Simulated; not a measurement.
# ZnB2: candidate structures, part 3 of 3

2 trial structures of ZnB2 are relaxed, then compared.

DFT PBE, scalar-relativistic, plane waves, PAW. Earlier steps stand in the parts before.

## Step 8: Coarse relaxation (candidate B)

File input.yaml:

```yaml
crystal:
  lattice:
    - [0.0, 3.3143233453, 3.3143233453]
    - [3.3143233453, 0.0, 3.3143233453]
    - [3.3143233453, 3.3143233453, 0.0]
  atoms:
    - { symbol: Zn, position: [0.5, 0.5, 0.5] }
    - { symbol: Zn, position: [0.75, 0.75, 0.75] }
    - { symbol: B, position: [0.625, 0.625, 0.625] }
    - { symbol: B, position: [0.125, 0.625, 0.625] }
    - { symbol: B, position: [0.625, 0.625, 0.125] }
    - { symbol: B, position: [0.625, 0.125, 0.625] }
basis:
  ecutwfc: 420
kpoints:
  mp_grid: { grid: [4, 4, 4] }
hamiltonian:
  xc: pbe
scf:
  occupations: { method: gaussian, width: 0.1 }
  lower_state_search: "off"
output:
  forces: true
  stress: true
  eigenvalues: true
relax:
  adjacent_minimum: "off"
  f_tol: 0.04
  max_steps: 70
  cell: { stress_tol: 0.4 }
```

On the command line:

```sh
dft run input.yaml --threads 1 --pin off --max-ram 2560MiB --backend cpu --events-out ev --progress --plain --runs-dir out
```

Standard output:

```text
Warning: RAYON_NUM_THREADS=1 ignored (pool sized by the plan → 1); use --threads N
Engine: dft, aarch64-unknown-linux-gnu
Pseudopotentials: kind: paw
Pseudopotential: Zn, paw, valence charge 12, recommended cutoff 420 eV (normal), Zn.paw
Pseudopotential: B, paw, valence charge 3, recommended cutoff 420 eV (normal), B.paw
Functional definition: PBE
  parameter kappa = 0.804
  parameter beta = 0.06672455060314922
  exchange = pbe_x(kappa = kappa, mu = beta*pi^2/3)
  correlation = pbe_c(beta = beta)
Crystal: 6 atoms, lattice volume = 72.814 Å³
Basis set: ecut = 420 eV, 1411 PW (Γ), exchange–correlation on 64×64×64 points (8 copies of the dense FFT grid, shifted against one another)
Bands: 24, of which v1, the nominal top of the filled ones, is band 18 counted from 1 (17 counted from 0)
Symmetry: 48 space group operations
Space group: Fd-3m (ITA 227), of the structure as read, at distance tolerance 4.2e-5 Å
k-points: 8 of 64
Non-local potential: Zn, projectors of the file, l = 0: 2, l = 1: 2, l = 2: 3, l = 3: 1
Non-local potential: B, projectors of the file, l = 0: 2, l = 1: 2, l = 2: 1
PAW form: soft (Blöchl's): semilocal exchange-correlation on the pseudo side does not see the compensation charge
PAW one-centre angular grid: Zn, 590 points (default); XC on 64 Gauss nodes
PAW one-centre angular grid: B, 110 points (default); XC on 64 Gauss nodes
Initial density: superposition of atomic densities (neutral atoms: chi_scale 0, normalization atom), corrected by the library's trained network
Initial wavefunctions: pseudopotential atomic-orbital guess
Functional: x = pbe(κ = 0.804, μ = 0.2195149727645171), c = pbe(β = 0.06672455060314922)
SCF iter   1: F=—  HF=-7218.616580 eV  |F-HF|=—  |Δ(HF+E_count)|=         —  Δρ=3.69e-2  dr2=1.12e0  ethr=1.77e-3  ⟨swp⟩=5.9  Hψ=977  notcnv=0
preconditioner: auto → none  [insulator: Δε(μ)=0.658 eV  Ē_g=14.534 eV  σ=0.100 eV  W_gap=1.00  n_scr=14 (ndim 8)  ℏωp=26.1 eV  f_vac=0.200  D(μ)=0.00/eV (n_scr^D=0)  ε∞_Penn≈4.2]
SCF iter   2: F=—  HF=-7218.484599 eV  |F-HF|=—  |Δ(HF+E_count)|=   1.32e-1  Δρ=3.29e-2  dr2=3.58e-1  ethr=1.77e-3  ⟨swp⟩=2.9  Hψ=452  notcnv=0  defer=12
SCF iter   3: F=—  HF=-7218.327621 eV  |F-HF|=—  |Δ(HF+E_count)|=   1.57e-1  Δρ=8.28e-3  dr2=5.07e-2  ethr=9.94e-4  ⟨swp⟩=2.1  Hψ=359  notcnv=0  defer=12
SCF iter   4: F=—  HF=-7218.317816 eV  |F-HF|=—  |Δ(HF+E_count)|=   9.80e-3  Δρ=2.27e-3  dr2=1.90e-3  ethr=1.41e-4  ⟨swp⟩=2.0  Hψ=355  notcnv=0  defer=12
SCF iter   5: F=—  HF=-7218.319919 eV  |F-HF|=—  |Δ(HF+E_count)|=   2.10e-3  Δρ=3.67e-4  dr2=9.61e-5  ethr=5.28e-6  ⟨swp⟩=3.0  Hψ=349  notcnv=0  defer=12
SCF iter   6: F=—  HF=-7218.319957 eV  |F-HF|=—  |Δ(HF+E_count)|=   3.85e-5  Δρ=5.26e-5  dr2=1.94e-6  ethr=2.67e-7  ⟨swp⟩=2.9  Hψ=328  notcnv=0  defer=12
SCF iter   7: F=-7218.319961 eV  HF=-7218.319960 eV  |F-HF|=1.69e-7  |Δ(HF+E_count)|=   3.14e-6  Δρ=8.84e-6  dr2=5.49e-8  ethr=2.78e-10  ⟨swp⟩=10.1  Hψ=1147  notcnv=0
SCF 1 converged in 7 iterations: F = -7218.319961 eV  dr2 = 5.49e-8
relax step   1: F+E_penalty+E_count = -7218.31996053 eV  Δ(F+E_penalty+E_count) = +0.000e0 eV  max|allowed force component| = 2.621e-17 eV/Å  Δτ_max = 0.0000 Å  P = +179.763 GPa  Ω = 72.814 Å³  (7 SCF iters, dr2 threshold 1.00e-7 eV, accepted)
Crystal: 6 atoms, lattice volume = 83.942 Å³
Basis set: ecut = 420 eV, 1639 PW (Γ), exchange–correlation on 64×64×64 points (8 copies of the dense FFT grid, shifted against one another)
Initial density: handed on by an earlier stage of this run
Initial wavefunctions: those handed on with the density
iter 1 solved again at ethr=2.21e-3 eV; its pass at ethr=3.10e-3 eV (dr2=7.97e-1 eV) is discarded
SCF iter   1: F=—  HF=-7228.706794 eV  |F-HF|=—  |Δ(HF+E_count)|=         —  Δρ=3.50e-2  dr2=8.05e-1  ethr=2.21e-3  ⟨swp⟩=1.0  Hψ=1254  notcnv=0
preconditioner: auto → none  [insulator: Δε(μ)=0.767 eV  Ē_g=13.199 eV  σ=0.100 eV  W_gap=1.00  n_scr=14 (ndim 8)  ℏωp=24.3 eV  f_vac=0.245  D(μ)=0.00/eV (n_scr^D=0)  ε∞_Penn≈4.4]
SCF iter   2: F=—  HF=-7228.522700 eV  |F-HF|=—  |Δ(HF+E_count)|=   1.84e-1  Δρ=2.20e-2  dr2=2.29e-1  ethr=2.21e-3  ⟨swp⟩=3.4  Hψ=430  notcnv=0  defer=1
SCF iter   3: F=—  HF=-7228.431144 eV  |F-HF|=—  |Δ(HF+E_count)|=   9.16e-2  Δρ=7.25e-3  dr2=3.68e-2  ethr=6.37e-4  ⟨swp⟩=2.9  Hψ=417  notcnv=0
SCF iter   4: F=—  HF=-7228.425381 eV  |F-HF|=—  |Δ(HF+E_count)|=   5.76e-3  Δρ=1.90e-3  dr2=1.25e-3  ethr=1.02e-4  ⟨swp⟩=2.0  Hψ=381  notcnv=0
SCF iter   5: F=—  HF=-7228.428170 eV  |F-HF|=—  |Δ(HF+E_count)|=   2.79e-3  Δρ=5.20e-4  dr2=9.25e-5  ethr=3.48e-6  ⟨swp⟩=2.0  Hψ=336  notcnv=0
SCF iter   6: F=—  HF=-7228.428045 eV  |F-HF|=—  |Δ(HF+E_count)|=   1.25e-4  Δρ=7.60e-5  dr2=2.66e-6  ethr=2.57e-7  ⟨swp⟩=2.0  Hψ=332  notcnv=0
SCF iter   7: F=-7228.428045 eV  HF=-7228.428045 eV  |F-HF|=1.47e-8  |Δ(HF+E_count)|=   3.01e-7  Δρ=9.02e-6  dr2=4.28e-8  ethr=1.67e-9  ⟨swp⟩=6.9  Hψ=981  notcnv=0
SCF 2 converged in 7 iterations: F = -7228.428045 eV  dr2 = 4.28e-8
relax step   2: F+E_penalty+E_count = -7228.42804472 eV  Δ(F+E_penalty+E_count) = -1.011e1 eV  max|allowed force component| = 6.014e-17 eV/Å  Δτ_max = 0.0000 Å  P = +116.867 GPa  Ω = 83.942 Å³  energy of the carried Pulay correction = -1.569e-2 eV  (7 SCF iters, dr2 threshold 6.00e-7 eV, accepted)
Crystal: 6 atoms, lattice volume = 96.203 Å³
Basis set: ecut = 420 eV, 1893 PW (Γ), exchange–correlation on 64×64×64 points (8 copies of the dense FFT grid, shifted against one another)
iter 1 solved again at ethr=2.42e-3 eV; its pass at ethr=3.10e-3 eV (dr2=8.71e-1 eV) is discarded
SCF iter   1: F=—  HF=-7235.885531 eV  |F-HF|=—  |Δ(HF+E_count)|=         —  Δρ=3.49e-2  dr2=8.76e-1  ethr=2.42e-3  ⟨swp⟩=1.0  Hψ=1221  notcnv=0
preconditioner: auto → none  [insulator: Δε(μ)=1.034 eV  Ē_g=12.150 eV  σ=0.100 eV  W_gap=1.00  n_scr=14 (ndim 8)  ℏωp=22.7 eV  f_vac=0.264  D(μ)=0.00/eV (n_scr^D=0)  ε∞_Penn≈4.5]
SCF iter   2: F=—  HF=-7235.728525 eV  |F-HF|=—  |Δ(HF+E_count)|=   1.57e-1  Δρ=2.39e-2  dr2=3.34e-1  ethr=2.42e-3  ⟨swp⟩=3.1  Hψ=427  notcnv=0
SCF iter   3: F=—  HF=-7235.598442 eV  |F-HF|=—  |Δ(HF+E_count)|=   1.30e-1  Δρ=6.82e-3  dr2=3.68e-2  ethr=9.27e-4  ⟨swp⟩=3.0  Hψ=414  notcnv=0
SCF iter   4: F=—  HF=-7235.588773 eV  |F-HF|=—  |Δ(HF+E_count)|=   9.67e-3  Δρ=1.44e-3  dr2=8.17e-4  ethr=1.02e-4  ⟨swp⟩=2.1  Hψ=349  notcnv=0  defer=1
SCF iter   5: F=—  HF=-7235.590344 eV  |F-HF|=—  |Δ(HF+E_count)|=   1.57e-3  Δρ=6.23e-4  dr2=1.48e-4  ethr=2.27e-6  ⟨swp⟩=2.0  Hψ=330  notcnv=0  defer=1
SCF iter   6: F=—  HF=-7235.590132 eV  |F-HF|=—  |Δ(HF+E_count)|=   2.12e-4  Δρ=3.15e-5  dr2=6.66e-7  ethr=4.11e-7  ⟨swp⟩=2.5  Hψ=320  notcnv=0  defer=1
SCF iter   7: F=-7235.590132 eV  HF=-7235.590132 eV  |F-HF|=1.19e-8  |Δ(HF+E_count)|=   2.43e-8  Δρ=3.83e-6  dr2=5.79e-9  ethr=1.67e-9  ⟨swp⟩=7.2  Hψ=960  notcnv=0
SCF 3 converged in 7 iterations: F = -7235.590132 eV  dr2 = 5.79e-9
relax step   3: F+E_penalty+E_count = -7235.59013206 eV  Δ(F+E_penalty+E_count) = -7.162e0 eV  max|allowed force component| = 3.778e-17 eV/Å  Δτ_max = 0.0000 Å  P = +74.049 GPa  Ω = 96.203 Å³  energy of the carried Pulay correction = -3.060e-2 eV  (7 SCF iters, dr2 threshold 6.00e-7 eV, accepted)
[... from here on, the SCF cycles and remarks between the steps are left out ...]
relax step   4: F+E_penalty+E_count = -7240.43311163 eV  Δ(F+E_penalty+E_count) = -4.843e0 eV  max|allowed force component| = 6.168e-17 eV/Å  Δτ_max = 0.0000 Å  P = +44.199 GPa  Ω = 109.603 Å³  energy of the carried Pulay correction = -4.465e-2 eV  (7 SCF iters, dr2 threshold 6.00e-7 eV, accepted)
relax step   5: F+E_penalty+E_count = -7243.43687458 eV  Δ(F+E_penalty+E_count) = -3.004e0 eV  max|allowed force component| = 3.701e-17 eV/Å  Δτ_max = 0.0000 Å  P = +21.688 GPa  Ω = 124.584 Å³  energy of the carried Pulay correction = -5.818e-2 eV  (7 SCF iters, dr2 threshold 6.00e-7 eV, accepted)
relax step   6: F+E_penalty+E_count = -7244.68452185 eV  Δ(F+E_penalty+E_count) = -1.248e0 eV  max|allowed force component| = 2.159e-17 eV/Å  Δτ_max = 0.0000 Å  P = +3.954 GPa  Ω = 140.870 Å³  energy of the carried Pulay correction = -7.083e-2 eV  (7 SCF iters, dr2 threshold 6.00e-7 eV, accepted)
relax step   7: F+E_penalty+E_count = -7244.73415359 eV  Δ(F+E_penalty+E_count) = -4.963e-2 eV  max|allowed force component| = 8.327e-17 eV/Å  Δτ_max = 0.0000 Å  P = +0.078 GPa  Ω = 145.095 Å³  energy of the carried Pulay correction = -7.382e-2 eV  (7 SCF iters, dr2 threshold 6.00e-7 eV, accepted)
relax step   8: F+E_penalty+E_count = -7246.65676208 eV  Δ(F+E_penalty+E_count) = -1.923e0 eV  max|allowed force component| = 7.864e-17 eV/Å  Δτ_max = 0.0000 Å  P = +12.912 GPa  Ω = 145.095 Å³  stress off target by 1.29e1 GPa  SCF on the basis re-selected at this cell (its energy is not comparable with the rows above)  (9 SCF iters)
relax step   9: F+E_penalty+E_count = -7247.53503977 eV  Δ(F+E_penalty+E_count) = -8.783e-1 eV  max|allowed force component| = 4.318e-17 eV/Å  Δτ_max = 0.0000 Å  P = +6.552 GPa  Ω = 160.086 Å³  energy of the carried Pulay correction = -1.053e-2 eV  (7 SCF iters, dr2 threshold 6.00e-7 eV, accepted)
relax step  10: F+E_penalty+E_count = -7247.96474229 eV  Δ(F+E_penalty+E_count) = -4.297e-1 eV  max|allowed force component| = 3.084e-17 eV/Å  Δτ_max = 0.0000 Å  P = +1.419 GPa  Ω = 179.102 Å³  energy of the carried Pulay correction = -2.980e-2 eV  (7 SCF iters, dr2 threshold 6.00e-7 eV, accepted)
relax step  11: F+E_penalty+E_count = -7247.98992381 eV  Δ(F+E_penalty+E_count) = -2.518e-2 eV  max|allowed force component| = 3.007e-17 eV/Å  Δτ_max = 0.0000 Å  P = +0.230 GPa  Ω = 185.179 Å³  energy of the carried Pulay correction = -3.535e-2 eV  (7 SCF iters, dr2 threshold 6.00e-7 eV, accepted)
relax step  12: F+E_penalty+E_count = -7248.03712109 eV  Δ(F+E_penalty+E_count) = -4.720e-2 eV  max|allowed force component| = 4.472e-17 eV/Å  Δτ_max = 0.0000 Å  P = +0.458 GPa  Ω = 185.179 Å³  stress off target by 4.58e-1 GPa  SCF on the basis re-selected at this cell (its energy is not comparable with the rows above)  (8 SCF iters)
relax step  13: F+E_penalty+E_count = -7248.04020529 eV  Δ(F+E_penalty+E_count) = -3.084e-3 eV  max|allowed force component| = 3.315e-17 eV/Å  Δτ_max = 0.0000 Å  P = +0.065 GPa  Ω = 187.624 Å³  energy of the carried Pulay correction = -8.670e-4 eV  (6 SCF iters, dr2 threshold 5.24e-7 eV, accepted)
iter 1 solved again at ethr=5.16e-7 eV; its pass at ethr=3.10e-3 eV (dr2=1.86e-4 eV) is discarded
SCF iter   1: F=—  HF=-7248.037843 eV  |F-HF|=—  |Δ(HF+E_count)|=         —  Δρ=1.85e-4  dr2=1.16e-5  ethr=5.16e-7  ⟨swp⟩=3.0  Hψ=1405  notcnv=0
preconditioner: auto → Resta (q_TF=auto, 2.072 Å⁻¹)  ε∞=5.5  [insulator: Δε(μ)=1.042 eV  Ē_g=7.700 eV  σ=0.100 eV  W_gap=1.00  n_scr=26 (ndim 8)  ℏωp=16.3 eV  f_vac=0.358  D(μ)=0.00/eV (n_scr^D=0)  ε∞_Penn≈5.5]
SCF iter   2: F=—  HF=-7248.040002 eV  |F-HF|=—  |Δ(HF+E_count)|=   2.16e-3  Δρ=9.38e-5  dr2=1.08e-6  ethr=3.22e-8  ⟨swp⟩=2.9  Hψ=366  notcnv=0
SCF iter   3: F=—  HF=-7248.040790 eV  |F-HF|=—  |Δ(HF+E_count)|=   7.87e-4  Δρ=3.98e-5  dr2=6.31e-7  ethr=3.00e-9  ⟨swp⟩=3.1  Hψ=449  notcnv=0
SCF iter   4: F=—  HF=-7248.041010 eV  |F-HF|=—  |Δ(HF+E_count)|=   2.20e-4  Δρ=2.31e-5  dr2=6.21e-7  ethr=1.75e-9  ⟨swp⟩=3.0  Hψ=377  notcnv=0
SCF iter   5: F=—  HF=-7248.041088 eV  |F-HF|=—  |Δ(HF+E_count)|=   7.83e-5  Δρ=8.92e-6  dr2=1.22e-7  ethr=1.72e-9  ⟨swp⟩=2.6  Hψ=337  notcnv=0
SCF iter   6: F=—  HF=-7248.041105 eV  |F-HF|=—  |Δ(HF+E_count)|=   1.72e-5  Δρ=1.49e-6  dr2=6.66e-9  ethr=3.39e-10  ⟨swp⟩=2.6  Hψ=344  notcnv=0
SCF iter   7: F=-7248.041106 eV  HF=-7248.041106 eV  |F-HF|=7.85e-9  |Δ(HF+E_count)|=   6.08e-7  Δρ=3.72e-7  dr2=4.68e-10  ethr=1.07e-11  ⟨swp⟩=5.0  Hψ=780  notcnv=0
SCF 14 converged in 7 iterations: F = -7248.041106 eV  dr2 = 4.68e-10
relax step  14: F+E_penalty+E_count = -7248.04110570 eV  Δ(F+E_penalty+E_count) = -9.004e-4 eV  max|allowed force component| = 7.093e-17 eV/Å  Δτ_max = 0.0000 Å  P = +0.064 GPa  Ω = 187.624 Å³  stress off target by 6.42e-2 GPa  SCF on the basis re-selected at this cell (its energy is not comparable with the rows above)  (7 SCF iters)
basis re-selected at this cell: Δ(F+E_penalty+E_count) = -9.004e-4 eV, ΔP = -0.001 GPa vs the last step (what re-selecting the basis moved, of the pressure what is left beyond the Pulay correction that the steps carried, after the strain that the cell walked since its last selection, with what the two solves' SCF thresholds leave and, on support functions, any second-order correction that the steps lacked; it is no measure of the basis error at this ecutwfc). This SCF's stress stands 6.42e-2 GPa from its target on what of the cell is left free (relax.cell.stress_tol is 4.00e-1 GPa) and its largest allowed force component is 7.09e-17 eV/Å (relax.f_tol is 4.00e-2 eV/Å): within both
SCF converged after 7 iterations
Free energy (F): -7248.041106 eV
Harris-Foulkes:  -7248.041106 eV  (|F-HF|=7.85e-9)
Internal energy: -7248.041106 eV  (E = F + TS)
E sigma→0 (E₀):  -7248.041106 eV
Fermi energy:    0.280025 eV
--- Per-component energies (eV) ---
  E_band       = -214.332494
  E_kinetic    = 413.568794
  E_local      = -5855.546372  (includes V_loc(G=0)·N_el)
  E_nonlocal   = 1254.374535
  E_hartree    = 2483.592234
  E_xc         = -394.060618
  E_vxc        = -244.066941  (∫ρ·V_xc dr)
  E_paw        = -3937.788934  (= ΣΔE_a)
  E_vpaw       = -749.845055  (= ΣTr[D̂ρ^β])
  E_aug_tail   = -0.000660  (compensation charges beyond the density's cutoff)
  E_ewald      = -1212.180083
  E_smearing   = -0.000000  (= −TS)
  E_closure    = -0.000000  (closes the sum)
  Σ components = -7248.041106   (vs F -7248.041106, Δ=0.00e0)
--- Forces (eV/Å), atoms counted from 1 ---
  atom   1  Zn    -0.00000000    -0.00000000     0.00000000
  atom   2  Zn     0.00000000    -0.00000000    -0.00000000
  atom   3  B     -0.00000000    -0.00000000    -0.00000000
  atom   4  B      0.00000000    -0.00000000    -0.00000000
  atom   5  B      0.00000000     0.00000000     0.00000000
  atom   6  B     -0.00000000     0.00000000     0.00000000
  max |Σ_I F_I| component: 3.24e-17 eV/Å
--- Stress (GPa, compression-positive) ---
        0.064182       0.000000       0.000000
        0.000000       0.064182       0.000000
        0.000000       0.000000       0.064182
  P = ⅓ Tr σ = 0.0642 GPa (0.642 kbar)
--- Band table (eV; the first three rows and the last of 8) ---
  k-point 0: bands = ["-8.5528", "-8.0456", "-8.0456", "-8.0456", "-7.7561", "-7.7561", "-7.7561", "-7.5153", "-7.5153", "-7.3561", "-7.3561", "-5.4110", "-4.2767", "-4.2767", "-4.2767", "-1.6348", "-1.6348", "-1.6348", "0.8997", "0.8997", "3.0728", "3.0728", "3.0728", "3.1199"]
  k-point 1: bands = ["-8.4405", "-8.0602", "-8.0462", "-8.0462", "-7.7512", "-7.7512", "-7.6930", "-7.4986", "-7.4986", "-7.3724", "-7.3724", "-6.1334", "-4.3675", "-4.3675", "-3.6537", "-1.3745", "-1.3745", "-1.3387", "0.9663", "0.9663", "2.1992", "2.4800", "2.4800", "3.0801"]
  k-point 2: bands = ["-8.3066", "-8.0863", "-8.0467", "-8.0467", "-7.7466", "-7.7466", "-7.5514", "-7.4739", "-7.4739", "-7.3965", "-7.3965", "-6.7050", "-4.4490", "-4.4490", "-3.3389", "-1.1048", "-1.1048", "-0.6741", "1.0817", "1.4286", "1.4286", "1.5059", "1.5059", "3.0873"]
  k-point 7: bands = ["-8.1577", "-8.1577", "-8.0482", "-8.0482", "-7.7355", "-7.7355", "-7.4374", "-7.4374", "-7.4364", "-7.4364", "-7.2275", "-7.2275", "-4.6505", "-4.6505", "-2.1078", "-2.1078", "-0.4441", "-0.4441", "0.8990", "0.8990", "1.5298", "1.5298", "2.4848", "2.4848"]
--- Relaxed structure (11 steps of the walk, 11 accepted, 3 SCFs on fresh bases) ---
  F+E_penalty+E_count = -7248.04110570 eV   max|allowed force component| = 7.093e-17 eV/Å   (the final SCF, on the basis selected at the relaxed cell)
  cell:  # Å, volume = 187.6239 Å³
    - [-4.437053363515544e-34, 4.543802218850293, 4.543802218850292]
    - [4.543802218850293, -2.7642393861947913e-33, 4.543802218850292]
    - [4.543802218850293, 4.543802218850293, 1.031564039198813e-33]
  atoms:
    - { symbol: Zn, position: [0.5, 0.5, 0.5] }
    - { symbol: Zn, position: [0.75, 0.75, 0.75] }
    - { symbol: B, position: [0.625, 0.625, 0.625] }
    - { symbol: B, position: [0.125, 0.625, 0.625] }
    - { symbol: B, position: [0.625, 0.625, 0.125] }
    - { symbol: B, position: [0.625, 0.125, 0.625] }
```

It took 30 s on 1 thread of Arm Neoverse V1, shared host; peak memory 0.41 GiB.

Step by step:

```csv
step,energy from step 1 (eV/cell),largest force component (eV/Å),pressure (GPa),volume (Å³)
1,0.0000,0.0000,179.76,72.81
2,-10.1081,0.0000,116.87,83.94
3,-17.2702,0.0000,74.05,96.20
4,-22.1132,0.0000,44.20,109.60
5,-25.1169,0.0000,21.69,124.58
6,-26.3646,0.0000,3.95,140.87
7,-26.4142,0.0000,0.08,145.10
8,-28.3368,0.0000,12.91,145.10
9,-29.2151,0.0000,6.55,160.09
10,-29.6448,0.0000,1.42,179.10
11,-29.6700,0.0000,0.23,185.18
12,-29.7172,0.0000,0.46,185.18
13,-29.7202,0.0000,0.07,187.62
14,-29.7211,0.0000,0.06,187.62
```

Step 1 is the start. Steps 8, 12, 14 each repeat the geometry before them on a plane-wave basis chosen anew, so the energy can jump there without any move.

Lengths and angles in the start's conventional setting:

|  | before | after | change |
| --- | --- | --- | --- |
| a (Å) | 6.629 | 9.088 | +37.1 % |
| b (Å) | 6.629 | 9.088 | +37.1 % |
| c (Å) | 6.629 | 9.088 | +37.1 % |
| volume (Å³/atom) | 12.14 | 31.27 | +157.7 % |
| shortest distance (Å) | 1.435 | 1.968 | +37.1 % |
| space group (0.01 Å) | Fd-3m | Fd-3m | same |

Forces and stress were held to the start's 48 operations: a distortion of lower symmetry was not tested.

## Step 9: Full relaxation (candidate B)

File input.yaml:

```yaml
crystal:
  lattice:
    - [0.0, 4.5438022189, 4.5438022189]
    - [4.5438022189, 0.0, 4.5438022189]
    - [4.5438022189, 4.5438022189, 0.0]
  atoms:
    - { symbol: Zn, position: [0.0, 0.0, 0.0] }
    - { symbol: Zn, position: [0.25, 0.25, 0.25] }
    - { symbol: B, position: [0.125, 0.125, 0.125] }
    - { symbol: B, position: [0.625, 0.125, 0.125] }
    - { symbol: B, position: [0.125, 0.125, 0.625] }
    - { symbol: B, position: [0.125, 0.625, 0.125] }
basis:
  ecutwfc: 420
kpoints:
  mp_grid: { grid: [6, 6, 6] }
hamiltonian:
  xc: pbe
scf:
  occupations: { method: gaussian, width: 0.02 }
output:
  forces: true
  stress: true
  eigenvalues: true
relax:
  adjacent_minimum: "off"
  f_tol: 0.01
  max_steps: 80
  cell: { stress_tol: 0.05 }
```

On the command line:

```sh
dft run input.yaml --threads 1 --pin off --max-ram 2560MiB --backend cpu --events-out ev --progress --plain --runs-dir out
```

Standard output, cut to the lines that bear on the results:

```text
Warning: RAYON_NUM_THREADS=1 ignored (pool sized by the plan → 1); use --threads N
[...]
[... 4 set-up lines as earlier in the session ...]
[...]
Crystal: 6 atoms, lattice volume = 187.624 Å³
[...]
  cell:  # Å, volume = 187.7893 Å³
    - [0.0, 4.54513639816778, 4.54513639816778]
    - [4.54513639816778, -9.553822561679231e-36, 4.54513639816778]
    - [4.54513639816778, 4.54513639816778, 0.0]
  atoms:
    - { symbol: Zn, position: [1.0145748870368294e-35, -8.434861028220966e-36, -5.767347725948251e-36] }
    - { symbol: Zn, position: [0.25, 0.25, 0.25] }
    - { symbol: B, position: [0.125, 0.125, 0.125] }
    - { symbol: B, position: [0.625, 0.125, 0.125] }
    - { symbol: B, position: [0.125, 0.125, 0.625] }
    - { symbol: B, position: [0.125, 0.625, 0.125] }
```

Run time: 15 s. Hardware: 1 thread of Arm Neoverse V1, shared host; peak memory 0.43 GiB.

Step by step:

| step | energy from step 1 (eV/cell) | largest force component (eV/Å) | pressure (GPa) | volume (Å³) |
| --- | --- | --- | --- | --- |
| 1 | 0.0000 | 0.0000 | 0.07 | 187.62 |
| 2 | 0.0000 | 0.0000 | 0.04 | 187.79 |
| 3 | 0.0000 | 0.0000 | 0.04 | 187.79 |

Step 1 is the start. Step 3 repeats the geometry before it on a plane-wave basis chosen anew for that cell, so its energy need not be comparable with the rows above.

Lengths and angles in the start's conventional setting:

|  | before | after | change |
| --- | --- | --- | --- |
| a (Å) | 9.088 | 9.090 | 0.0 % |
| b (Å) | 9.088 | 9.090 | 0.0 % |
| c (Å) | 9.088 | 9.090 | 0.0 % |
| volume (Å³/atom) | 31.27 | 31.30 | +0.1 % |
| shortest distance (Å) | 1.968 | 1.968 | 0.0 % |
| space group (0.01 Å) | Fd-3m | Fd-3m | same |

The run keeps the 48 symmetry operations of the start, so it could not have lowered the symmetry.

## Step 10: What came out

The summary covers parts 1 to 3.

Formation energies count from the elements, computed with the same settings in runs not shown here.

```
candidate                                    start  space group at the end  atoms  volume (Å³/atom)  energy above the lowest (meV/atom)  gap on the mesh (eV)  formation energy (eV/atom)
        A       3R molybdenite type (R3m, No. 160)                     R3m      3              9.71                                 0.0                  0.00                      +0.274
        B  beta-cristobalite type (Fd-3m, No. 227)                   Fd-3m      6             31.30                              2005.1                  0.95                      +2.279
```

The lowest is A, in R3m; B follows 2005 meV/atom higher. Other structures, not tried here, may lie lower. The lowest formation energy here, +0.27 eV/atom, is positive, so the elements lie lower than the structures tried; another structure of the compound can lie lower.

The gaps are Kohn-Sham values of a semilocal functional, not quasiparticle or optical gaps. Such gaps usually fall short of the measured ones.
